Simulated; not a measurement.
**A two-dimensional sheet of InP of the honeycomb type: buckling against lattice constant**

Aim: map the energy of a two-dimensional sheet of InP of the honeycomb type (2 atoms in the cell) over two coordinates, and find its wells, ridges and stiffness.

Program: an electronic-structure code. Level of theory: DFT PBE+D3(BJ), scalar-relativistic, plane waves, PAW. These are calculated values, not measurements.

29 further runs of the same task are left out: 29 set aside as unsound or not needed.

## (1) Starting point

It takes space group P3m1 (No. 156, trigonal). Conventional cell: a = 4.203 Å, b = 4.203 Å, c = 28.000 Å, α = 90.00°, β = 90.00°, γ = 120.00°. In (site symmetry 3m) has 3 P at 2.48 Å as nearest neighbours. P (site symmetry 3m) has 3 In at 2.48 Å as nearest neighbours.

As a file:

```cif
data_structure
_symmetry_space_group_name_H-M 'P3m1'
_symmetry_Int_Tables_number 156
_cell_length_a 4.2028
_cell_length_b 4.2028
_cell_length_c 28.0000
_cell_angle_alpha 90.000
_cell_angle_beta 90.000
_cell_angle_gamma 120.000
_cell_volume 428.31
loop_
_atom_site_label
_atom_site_type_symbol
_atom_site_symmetry_multiplicity
_atom_site_Wyckoff_symbol
_atom_site_fract_x
_atom_site_fract_y
_atom_site_fract_z
_atom_site_occupancy
In1 In 1 b 0.33333 0.66667 0.50900 1
P1 P 1 c 0.66667 0.33333 0.49100 1
```

This sheet was relaxed beforehand with the same method; its gap on the mesh is 1.14 eV.

## (2) The grid

Atoms count from 1 in the order of the input.

The lattice constant and the buckling of a sheet are varied, nothing relaxed.

- lattice constant a of the sheet (both vectors scaled alike): 8 values from 3.940 to 4.413 Å
- buckling: height of In1 above P2: 8 values from 0.000 to 1.000 Å

Nothing else is relaxed. Points are written as (first, second).

Below, 8 of the grid's runs; all are launched alike.

## (3) Point (4.210 Å, 0.286 Å)

Along c the cell is not periodic, so the sheet has no images above or below.

input.yaml

```yaml
crystal:
  lattice:
    - [4.21, 0.0, 0.0]
    - [-2.105, 3.6459669499, 0.0]
    - [0.0, 0.0, 28.0]
  atoms:
    - { symbol: In, position: [0.3333333333, 0.6666666667, 0.5051071429] }
    - { symbol: P, position: [0.6666666667, 0.3333333333, 0.4948928571] }
  periodic: [true, true, false]
basis:
  ecutwfc: 420
kpoints:
  mp_grid: { grid: [9, 9, 1] }
hamiltonian:
  xc: pbe
  pseudopotentials: { kind: paw, paw: { folder: soft_1 } }
  dispersion: d3bj
scf:
  occupations: { method: gaussian, width: 0.02 }
output:
  forces: true
  stress: true
  eigenvalues: true
```

Run with:

```bash
> dft run input.yaml --threads 1 --pin off --max-ram 3072MiB --backend cpu --events-out ev --progress --plain --runs-dir out
```

Log, shortened:

```text
Warning: RAYON_NUM_THREADS=1 ignored (pool sized by the plan → 1); use --threads N
[...]
Pseudopotentials: kind: paw
Pseudopotential: In, paw, valence charge 13, recommended cutoff 420 eV (normal), <dir>
Pseudopotential: P, paw, valence charge 5, recommended cutoff 420 eV (normal), <dir>
Functional definition: PBE
[...]
Crystal: 2 atoms, lattice volume = 429.787 Å³
Basis set: ecut = 420 eV, 8307 PW (Γ), exchange–correlation on 60×60×384 points (8 copies of the dense FFT grid, shifted against one another)
Bands: 13, of which v1, the nominal top of the filled ones, is band 9 counted from 1 (8 counted from 0)
Symmetry: 6 space group operations
Space group: P3m1 (ITA 156), of the structure as read, at distance tolerance 7.5e-5 Å
k-points: 12 of 81 (time reversal used)
[...]
SCF iter   1: F=—  HF=-6354.117147 eV  |F-HF|=—  |Δ(HF+E_count)|=         —  Δρ=1.55e-2  dr2=2.42e0  ethr=3.10e-3  ⟨swp⟩=13.1  Hψ=1700  notcnv=0
[...]
SCF iter   9: F=-6353.439132 eV  HF=-6353.439132 eV  |F-HF|=2.36e-9  |Δ(HF+E_count)|=   1.62e-8  Δρ=1.17e-6  dr2=6.56e-9  ethr=5.56e-10  ⟨swp⟩=12.1  Hψ=1075  notcnv=0
[...]
SCF converged after 9 iterations
Free energy (F): -6353.439132 eV
[...]
E sigma→0 (E₀):  -6353.439132 eV
Fermi energy:    -4.728767 eV
[...]
--- Forces (eV/Å), atoms counted from 1 ---
  atom   1  In     0.00000000     0.00000000     0.16762617
  atom   2  P      0.00000000    -0.00000000    -0.16759668
[...]
--- 2D stress c σ (N/m, compression-positive) ---
        0.416587       0.000000       0.000000
        0.000000       0.416587       0.000000
        0.000000       0.000000       0.000000
  P = ½ c Tr σ = 0.4166 N/m
--- Band table (eV; the first three rows and the last of 12) ---
  k-point 0: bands = ["-19.4451", "-19.3123", "-19.3123", "-19.1814", "-19.1814", "-15.3914", "-6.9591", "-5.5558", "-5.5558", "-4.3393", "-1.2373", "-0.3522", "-0.3522"]
[...]
  ° read free of the cell's end (the report's vacuum.weakly_bound_levels)
```

It took 7.3 s on 1 thread of AMD EPYC 7R43 (Zen 3), shared host; peak memory 0.53 GiB.

From the log: gap on the mesh 0.78 eV; ionisation potential 4.82 eV (top face), 5.42 eV (bottom face); electron affinity 4.04 eV (top face), 4.64 eV (bottom face).

## (4) Point (4.345 Å, 0.000 Å)

input.yaml

```yaml
crystal:
  lattice:
    - [4.345, 0.0, 0.0]
    - [-2.1725, 3.7628803794, 0.0]
    - [0.0, 0.0, 28.0]
  atoms:
    - { symbol: In, position: [0.3333333333, 0.6666666667, 0.5] }
    - { symbol: P, position: [0.6666666667, 0.3333333333, 0.5] }
  periodic: [true, true, false]
basis:
  ecutwfc: 420
kpoints:
  mp_grid: { grid: [9, 9, 1] }
hamiltonian:
  xc: pbe
  pseudopotentials: { kind: paw, paw: { folder: soft_1 } }
  dispersion: d3bj
scf:
  occupations: { method: gaussian, width: 0.02 }
output:
  forces: true
  stress: true
  eigenvalues: true
```

Run with:

```bash
> dft run input.yaml --threads 1 --pin off --max-ram 3072MiB --backend cpu --events-out ev --progress --plain --runs-dir out
```

Log, shortened:

```text
Warning: RAYON_NUM_THREADS=1 ignored (pool sized by the plan → 1); use --threads N
[...]
[... 4 set-up lines as earlier in the session ...]
[...]
Crystal: 2 atoms, lattice volume = 457.792 Å³
Basis set: ecut = 420 eV, 9015 PW (Γ), exchange–correlation on 60×60×384 points (8 copies of the dense FFT grid, shifted against one another)
Bands: 13, of which v1, the nominal top of the filled ones, is band 9 counted from 1 (8 counted from 0)
Symmetry: 12 space group operations
Space group: P-6m2 (ITA 187), of the structure as read, at distance tolerance 7.7e-5 Å
k-points: 12 of 81 (time reversal used)
[...]
SCF iter   1: F=—  HF=-6354.025589 eV  |F-HF|=—  |Δ(HF+E_count)|=         —  Δρ=1.47e-2  dr2=2.30e0  ethr=3.10e-3  ⟨swp⟩=12.4  Hψ=1613  notcnv=0
[...]
SCF iter   8: F=-6353.370340 eV  HF=-6353.370340 eV  |F-HF|=1.32e-8  |Δ(HF+E_count)|=   3.60e-7  Δρ=2.14e-6  dr2=1.50e-8  ethr=5.56e-10  ⟨swp⟩=11.8  Hψ=1056  notcnv=0
[...]
SCF converged after 8 iterations
Free energy (F): -6353.370340 eV
[...]
E sigma→0 (E₀):  -6353.370201 eV
Entropy (-TS):   -0.000279 eV (-0.140 meV/atom)
Fermi energy:    -5.094762 eV
[...]
--- Forces (eV/Å), atoms counted from 1 ---
  atom   1  In     0.00000000    -0.00000000    -0.00000000
  atom   2  P     -0.00000000     0.00000000     0.00000000
[...]
--- 2D stress c σ (N/m, compression-positive) ---
       -1.527543       0.000000       0.000000
        0.000000      -1.527543       0.000000
        0.000000       0.000000       0.000000
  P = ½ c Tr σ = -1.5275 N/m
--- Band table (eV; the first three rows and the last of 12) ---
  k-point 0: bands = ["-19.5279", "-19.3992", "-19.3992", "-19.3124", "-19.3124", "-15.2193", "-6.6622", "-5.7971", "-5.7971", "-5.1401", "-0.8767", "-0.6591", "-0.6591"]
[...]
  ° read free of the cell's end (the report's vacuum.weakly_bound_levels)
```

Run time: 7.6 s. Hardware: 1 thread of AMD EPYC 7R43 (Zen 3), shared host; peak memory 0.53 GiB.

Read from this run: work function 5.09 eV.

## (5) The run at (4.008 Å, 0.857 Å)

input.yaml

```yaml
crystal:
  lattice:
    - [4.008, 0.0, 0.0]
    - [-2.004, 3.4710298184, 0.0]
    - [0.0, 0.0, 28.0]
  atoms:
    - { symbol: In, position: [0.3333333333, 0.6666666667, 0.5153035714] }
    - { symbol: P, position: [0.6666666667, 0.3333333333, 0.4846964286] }
  periodic: [true, true, false]
basis:
  ecutwfc: 420
kpoints:
  mp_grid: { grid: [9, 9, 1] }
hamiltonian:
  xc: pbe
  pseudopotentials: { kind: paw, paw: { folder: soft_1 } }
  dispersion: d3bj
scf:
  occupations: { method: gaussian, width: 0.02 }
output:
  forces: true
  stress: true
  eigenvalues: true
  write_density: true
  write_potential: true
  elf: true
  volumetric_format: npy
```

Run with:

```bash
> dft run input.yaml --threads 1 --pin off --max-ram 3072MiB --backend cpu --events-out ev --progress --plain --runs-dir out
```

Log, shortened:

```text
[...]
WARN: The input density's exchange-correlation potential varies sharply where the density is thin. Do not read a vacuum level from v_tot or v_xc, or from such a field of the output density. On a cell that repeats whose density bears no net charge and no dipole along the vacuum's axis use [...]
SCF converged after 9 iterations
Free energy (F): -6353.285202 eV
[...]
E sigma→0 (E₀):  -6353.285202 eV
Fermi energy:    -3.892232 eV
[...]
--- Forces (eV/Å), atoms counted from 1 ---
  atom   1  In    -0.00000000    -0.00000000    -0.51974244
  atom   2  P      0.00000000     0.00000000     0.51972698
[...]
--- 2D stress c σ (N/m, compression-positive) ---
        2.223586       0.000000       0.000000
        0.000000       2.223586       0.000000
        0.000000       0.000000       0.000000
  P = ½ c Tr σ = 2.2236 N/m
--- Band table (eV; the first three rows and the last of 12) ---
  k-point 0: bands = ["-18.7572", "-18.6723", "-18.6723", "-18.5347", "-18.5347", "-15.1449", "-7.6076", "-4.4658", "-4.4658", "-3.0927", "-1.7379 (-1.7380°)", "-0.6585", "0.0713"]
[...]
  ° read free of the cell's end (the report's vacuum.weakly_bound_levels)
```

Run time: 7.7 s. Hardware: 1 thread of AMD EPYC 7R43 (Zen 3), shared host; peak memory 0.52 GiB.

This gives gap on the mesh 1.15 eV; ionisation potential 3.62 eV (top face), 5.31 eV (bottom face); electron affinity 2.47 eV (top face), 4.17 eV (bottom face).

Density in a lattice plane of the grid's cell (edges 4.01 and 28.00 Å, at 0.333 of the third edge), which holds P.

Ten even steps from '0' (0.00 e/Å³) to '9' (0.65 e/Å³):
```
000000
000000
000000
000000
000000
000000
000000
000000
010000
434969
000363
000000
000000
000000
000000
000000
000000
000000
000000
000000
```
Columns run along the first of these edges and rows up along the second, over one cell in 6 and 20 even steps from the bottom left corner. Atoms in the plane (fractional): P at (0.67, 0.48).

ELF in the same plane.

Ten even steps from '0' (0.00) to '9' (0.91):
```
000000
000000
000000
000000
000000
000000
000000
000000
333434
525808
404999
000121
000000
000000
000000
000000
000000
000000
000000
000000
```
Columns run along the first of these edges and rows up along the second, over one cell in 6 and 20 even steps from the bottom left corner. Atoms in the plane (fractional): P at (0.67, 0.48).

Both are smooth fields of the valence electrons: close to the nuclei they are not physical.

Outside the cores ELF peaks at 0.91 beside P, off the lines to its neighbours, 1.0 Å from P; 0.88 on the P–In line, 0.8 Å from P.

## (6) Point (4.143 Å, 0.571 Å)

input.yaml

```yaml
crystal:
  lattice:
    - [4.143, 0.0, 0.0]
    - [-2.0715, 3.5879432479, 0.0]
    - [0.0, 0.0, 28.0]
  atoms:
    - { symbol: In, position: [0.3333333333, 0.6666666667, 0.5101964286] }
    - { symbol: P, position: [0.6666666667, 0.3333333333, 0.4898035714] }
  periodic: [true, true, false]
basis:
  ecutwfc: 420
kpoints:
  mp_grid: { grid: [9, 9, 1] }
hamiltonian:
  xc: pbe
  pseudopotentials: { kind: paw, paw: { folder: soft_1 } }
  dispersion: d3bj
scf:
  occupations: { method: gaussian, width: 0.02 }
output:
  forces: true
  stress: true
  eigenvalues: true
```

Run with:

```bash
> dft run input.yaml --threads 1 --pin off --max-ram 3072MiB --backend cpu --events-out ev --progress --plain --runs-dir out
```

Log:

```text
[... 34 lines left out ...]
SCF 1 converged in 9 iterations: F = -6353.449672 eV  dr2 = 3.82e-8
SCF converged after 9 iterations
Free energy (F): -6353.449672 eV
Harris-Foulkes:  -6353.449672 eV  (|F-HF|=2.69e-8)
Internal energy: -6353.449672 eV  (E = F + TS)
E sigma→0 (E₀):  -6353.449672 eV
Fermi energy:    -4.413783 eV
--- Per-component energies (eV) ---
  E_band       = -261.954722
  E_kinetic    = 285.597727
  E_local      = -13728.885655  (includes V_loc(G=0)·N_el)
  E_nonlocal   = 359.583443
  E_hartree    = 6627.563826
  E_xc         = -214.616113
  E_vxc        = -148.636239  (∫ρ·V_xc dr)
  E_paw        = -4767.419535  (= ΣΔE_a)
  E_vpaw       = -284.739462  (= ΣTr[D̂ρ^β])
  E_aug_tail   = 0.000154  (compensation charges beyond the density's cutoff)
  E_ewald      = 5084.993752
  E_disp       = -0.267271  (pairwise vdW)
  E_smearing   = -0.000000  (= −TS)
  E_closure    = -0.000000  (closes the sum)
  Σ components = -6353.449672   (vs F -6353.449672, Δ=0.00e0)
--- Forces (eV/Å), atoms counted from 1 ---
  atom   1  In     0.00000000     0.00000000    -0.01895152
  atom   2  P     -0.00000000    -0.00000000     0.01902374
  max |Σ_I F_I| component: 7.22e-5 eV/Å
--- 2D stress c σ (N/m, compression-positive) ---
        0.934964      -0.000000       0.000000
       -0.000000       0.934964       0.000000
        0.000000       0.000000       0.000000
  P = ½ c Tr σ = 0.9350 N/m
--- Band table (eV; the first three rows and the last of 12) ---
  k-point 0: bands = ["-19.1533", "-19.0341", "-19.0341", "-18.9123", "-18.9123", "-15.2845", "-7.2401", "-5.1595", "-5.1595", "-3.6683", "-1.7161 (-1.7161°)", "-0.3758", "0.0266"]
  k-point 1: bands = ["-19.1516", "-19.0353", "-19.0269", "-18.9152", "-18.9099", "-15.1731", "-7.2553", "-6.0457", "-5.3719", "-2.9644", "-1.5308 (-1.5308°)", "-0.2793", "-0.1279"]
  k-point 2: bands = ["-19.1546", "-19.0318", "-19.0106", "-18.9221", "-18.9015", "-14.8522", "-8.0332", "-6.4395", "-5.8251", "-2.5364", "-1.4917 (-1.4917°)", "-0.1006", "0.3275"]
  k-point 11: bands = ["-19.1572", "-19.0118", "-18.9968", "-18.9231", "-18.8920", "-13.6244", "-10.2581", "-7.9930", "-5.1680", "-3.0495", "0.1912", "0.7311", "1.6349"]
  ° read free of the cell's end (the report's vacuum.weakly_bound_levels)
```

Wall time 6.2 s (1 thread of AMD EPYC 7R43 (Zen 3), shared host); peak memory 0.52 GiB.

From the log: gap on the mesh 1.49 eV; ionisation potential 4.57 eV (top face), 5.75 eV (bottom face); electron affinity 3.08 eV (top face), 4.26 eV (bottom face).

## (7) The run at (4.210 Å, 0.429 Å)

input.yaml

```yaml
crystal:
  lattice:
    - [4.21, 0.0, 0.0]
    - [-2.105, 3.6459669499, 0.0]
    - [0.0, 0.0, 28.0]
  atoms:
    - { symbol: In, position: [0.3333333333, 0.6666666667, 0.5076607143] }
    - { symbol: P, position: [0.6666666667, 0.3333333333, 0.4923392857] }
  periodic: [true, true, false]
basis:
  ecutwfc: 420
kpoints:
  mp_grid: { grid: [9, 9, 1] }
hamiltonian:
  xc: pbe
  pseudopotentials: { kind: paw, paw: { folder: soft_1 } }
  dispersion: d3bj
scf:
  occupations: { method: gaussian, width: 0.02 }
output:
  forces: true
  stress: true
  eigenvalues: true
```

Run with:

```bash
> dft run input.yaml --threads 1 --pin off --max-ram 3072MiB --backend cpu --events-out ev --progress --plain --runs-dir out
```

Log, shortened:

```text
[...]
SCF converged after 9 iterations
Free energy (F): -6353.459268 eV
[...]
E sigma→0 (E₀):  -6353.459268 eV
Fermi energy:    -4.650511 eV
[...]
--- Forces (eV/Å), atoms counted from 1 ---
  atom   1  In     0.00000000     0.00000000     0.09033775
  atom   2  P      0.00000000    -0.00000000    -0.09033420
[...]
--- 2D stress c σ (N/m, compression-positive) ---
        0.085661       0.000000       0.000000
        0.000000       0.085661       0.000000
        0.000000       0.000000       0.000000
  P = ½ c Tr σ = 0.0857 N/m
--- Band table (eV; the first three rows and the last of 12) ---
  k-point 0: bands = ["-19.3163", "-19.1880", "-19.1880", "-19.0765", "-19.0765", "-15.2948", "-7.0575", "-5.4250", "-5.4250", "-4.1588", "-1.4915", "-0.2468", "-0.2468"]
[...]
  ° read free of the cell's end (the report's vacuum.weakly_bound_levels)
```

Wall time 6.6 s (1 thread of AMD EPYC 7R43 (Zen 3), shared host); peak memory 0.52 GiB.

From the log: gap on the mesh 0.98 eV; ionisation potential 4.70 eV (top face), 5.58 eV (bottom face); electron affinity 3.72 eV (top face), 4.60 eV (bottom face).

## (8) The run at (4.413 Å, 0.000 Å)

input.yaml

```yaml
crystal:
  lattice:
    - [4.413, 0.0, 0.0]
    - [-2.2065, 3.8217701069, 0.0]
    - [0.0, 0.0, 28.0]
  atoms:
    - { symbol: In, position: [0.3333333333, 0.6666666667, 0.5] }
    - { symbol: P, position: [0.6666666667, 0.3333333333, 0.5] }
  periodic: [true, true, false]
basis:
  ecutwfc: 420
kpoints:
  mp_grid: { grid: [9, 9, 1] }
hamiltonian:
  xc: pbe
  pseudopotentials: { kind: paw, paw: { folder: soft_1 } }
  dispersion: d3bj
scf:
  occupations: { method: gaussian, width: 0.02 }
output:
  forces: true
  stress: true
  eigenvalues: true
```

Run with:

```bash
> dft run input.yaml --threads 1 --pin off --max-ram 3072MiB --backend cpu --events-out ev --progress --plain --runs-dir out
```

Log, shortened:

```text
Warning: RAYON_NUM_THREADS=1 ignored (pool sized by the plan → 1); use --threads N
[...]
[... 4 set-up lines as earlier in the session ...]
[...]
Crystal: 2 atoms, lattice volume = 472.233 Å³
Basis set: ecut = 420 eV, 9327 PW (Γ), exchange–correlation on 60×60×384 points (8 copies of the dense FFT grid, shifted against one another)
Bands: 13, of which v1, the nominal top of the filled ones, is band 9 counted from 1 (8 counted from 0)
[... 1 set-up line as earlier in the session ...]
Space group: P-6m2 (ITA 187), of the structure as read, at distance tolerance 7.8e-5 Å
k-points: 12 of 81 (time reversal used)
[...]
SCF iter   1: F=—  HF=-6353.943434 eV  |F-HF|=—  |Δ(HF+E_count)|=         —  Δρ=1.43e-2  dr2=2.31e0  ethr=3.10e-3  ⟨swp⟩=12.1  Hψ=1525  notcnv=0
[...]
SCF iter   8: F=-6353.306107 eV  HF=-6353.306107 eV  |F-HF|=2.45e-8  |Δ(HF+E_count)|=   5.01e-7  Δρ=7.60e-7  dr2=4.48e-9  ethr=5.56e-10  ⟨swp⟩=8.8  Hψ=734  notcnv=0
[...]
SCF converged after 8 iterations
Free energy (F): -6353.306107 eV
[...]
E sigma→0 (E₀):  -6353.305968 eV
Entropy (-TS):   -0.000279 eV (-0.139 meV/atom)
Fermi energy:    -5.090444 eV
[...]
--- Forces (eV/Å), atoms counted from 1 ---
  atom   1  In     0.00000000    -0.00000000     0.00000000
  atom   2  P      0.00000000     0.00000000     0.00000000
[...]
--- 2D stress c σ (N/m, compression-positive) ---
       -2.425777       0.000000       0.000000
        0.000000      -2.425777       0.000000
        0.000000       0.000000       0.000000
  P = ½ c Tr σ = -2.4258 N/m
--- Band table (eV; the first three rows and the last of 12) ---
  k-point 0: bands = ["-19.5413", "-19.4142", "-19.4142", "-19.3541", "-19.3541", "-15.1044", "-6.5638", "-5.8531", "-5.8531", "-5.4471", "-0.8694", "-0.7690", "-0.7690"]
[...]
  ° read free of the cell's end (the report's vacuum.weakly_bound_levels)
```

Run time: 6.7 s. Hardware: 1 thread of AMD EPYC 7R43 (Zen 3), shared host; peak memory 0.55 GiB.

From the log: work function 5.09 eV.

(Continued in part 2 of 2.)
